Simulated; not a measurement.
A first try at a table of relaxed lattice constants and trends of a series on the Cu3Au structure: ScB3, ScAl3, ScGa3, ScIn3, using the program, Python API.

`series_scb3.py`
```python
'''A chemical series on the Cu3Au structure: relaxed cells and their trends.'''

import dft as az
import matplotlib.pyplot as plt
import numpy as np

FUNCTIONAL = 'pbesol'
K_SPACING = 0.27
OCCUPATIONS = 'fermi_dirac'
SMEARING_WIDTH = 0.1


def cu3au(first, second, a):
    return (
        az.Lattice.cubic(a)
        .space_group(221)
        .atom(first, (0, 0, 0))
        .atom(second, (0, 0.5, 0.5))
    )


def ground_state(name, crystal, relax=True):
    calc = (
        crystal.calculation()
        .functional(FUNCTIONAL)
        .basis(17 * az.Ha)
        .kpoints(spacing=K_SPACING)
        .occupations(OCCUPATIONS, width=SMEARING_WIDTH)
        .band_table()
    )
    if relax:
        calc = calc.relax(force_tolerance=0.01, max_steps=30, cell=True)
    return calc.run(threads=1)

def bulk_modulus(name, outcome, step=0.02):
    # B = -V dP/dV from the pressures of two uniformly scaled cells, atoms held at their fractions
    pressure = []
    for factor in (1 - step, 1.0, 1 + step):
        cell = az.Crystal(lattice=az.Lattice.of(outcome.lattice.cell_ang * factor ** (1 / 3)))
        for site in outcome.report['lattice']['sites']:
            cell = cell.atom(site['symbol'], site['position_frac'])
        pressure.append(np.trace(ground_state(name, cell, relax=False).report['stress_gpa']) / 3)
    slope, bend = (pressure[0] - pressure[2]) / (2 * step), abs(pressure[0] + pressure[2] - 2 * pressure[1])
    # a jump of mesh or basis between the cells shows as a kink: no modulus then
    return float(slope) if bend < 12 * step**2 * abs(slope) + 0.15 and abs(pressure[1]) < 1.5 else float('nan')

def relaxed_twice(name, crystal):
    # the second pass draws mesh and plane waves anew for the relaxed cell
    first = ground_state(name, crystal)
    again = az.Crystal(lattice=az.Lattice.of(first.lattice.cell_ang))
    for site in first.report['lattice']['sites']:
        again = again.atom(site['symbol'], site['position_frac'])
    return ground_state(name, again)


def volume_per_atom(outcome):
    return abs(np.linalg.det(outcome.lattice.cell_ang)) / len(outcome.lattice.sites)


def main() -> None:
    # the lattice constants below are starting guesses
    phases = {}
    phases['ScB3'] = cu3au('Sc', 'B', 3.57)
    phases['ScAl3'] = cu3au('Sc', 'Al', 4.09)
    phases['ScGa3'] = cu3au('Sc', 'Ga', 4.1)
    phases['ScIn3'] = cu3au('Sc', 'In', 4.38)

    done = {}
    for name, crystal in phases.items():
        try:
            done[name] = relaxed_twice(name, crystal)
        except az.NonConvergedError as error:
            print(name, 'did not converge:', str(error)[:120])

    rows = [(name, float(np.linalg.norm(o.lattice.cell_ang[0])), volume_per_atom(o), bulk_modulus(name, o)) for name, o in done.items()]
    print('  compound       a (A)  V (A^3/atom)     B (GPa)')
    for row in rows:
        print(f'{str(row[0]):>10}  {row[1]:10.3f}  {row[2]:12.3f}  {row[3]:10.0f}')
    plt.figure(figsize=(4.5, 3))
    plt.bar([row[0] for row in rows], [row[2] for row in rows])
    plt.ylabel('V (A^3/atom)')
    plt.tight_layout()
    plt.savefig('series.png', dpi=100)


if __name__ == '__main__':
    main()
```

```console
$ python series_scb3.py
Traceback (most recent call last):
  File "series_scb3.py", line 87, in <module>
    main()
    ~~~~^^
  File "series_scb3.py", line 75, in main
    rows = [(name, float(np.linalg.norm(o.lattice.cell_ang[0])), volume_per_atom(o), bulk_modulus(name, o)) for name, o in done.items()]
                                                                                     ~~~~~~~~~~~~^^^^^^^^^
  File "series_scb3.py", line 42, in bulk_modulus
    pressure.append(np.trace(ground_state(name, cell, relax=False).report['stress_gpa']) / 3)
                             ~~~~~~~~~~~~~~~~~~~~~~~~~~~~~~~~~~~~~~~~~~~~^^^^^^^^^^^^^^
KeyError: 'stress_gpa'
```

Why does it end like this?

The fault: the script reads a product that it never asked for. Mended:

```diff
--- before
+++ after
@@ -28,2 +28,3 @@
         .occupations(OCCUPATIONS, width=SMEARING_WIDTH)
+        .stress()
         .band_table()
```

The mended script runs so:

`python series_scb3.py` gives:
```text
  compound       a (A)  V (A^3/atom)     B (GPa)
      ScB3       3.290         8.901         192
     ScAl3       4.072        16.883          91
     ScGa3       4.051        16.626          83
     ScIn3       4.455        22.098          66
```

For the metals among these phases the mesh is modest: differences between phases can be off by up to 40 meV an atom. The bulk modulus is taken at fixed shape and positions, an upper value where these are free. Pressure is positive in compression. The cells are built on a prototype by substitution; a member may or may not take this structure in nature. Wall time of the script: 76 s on 1 thread of Arm Neoverse V2 (shared host), peak memory 0.52 GiB.

(Lines on the test bed's own set-up are left out of the output.)
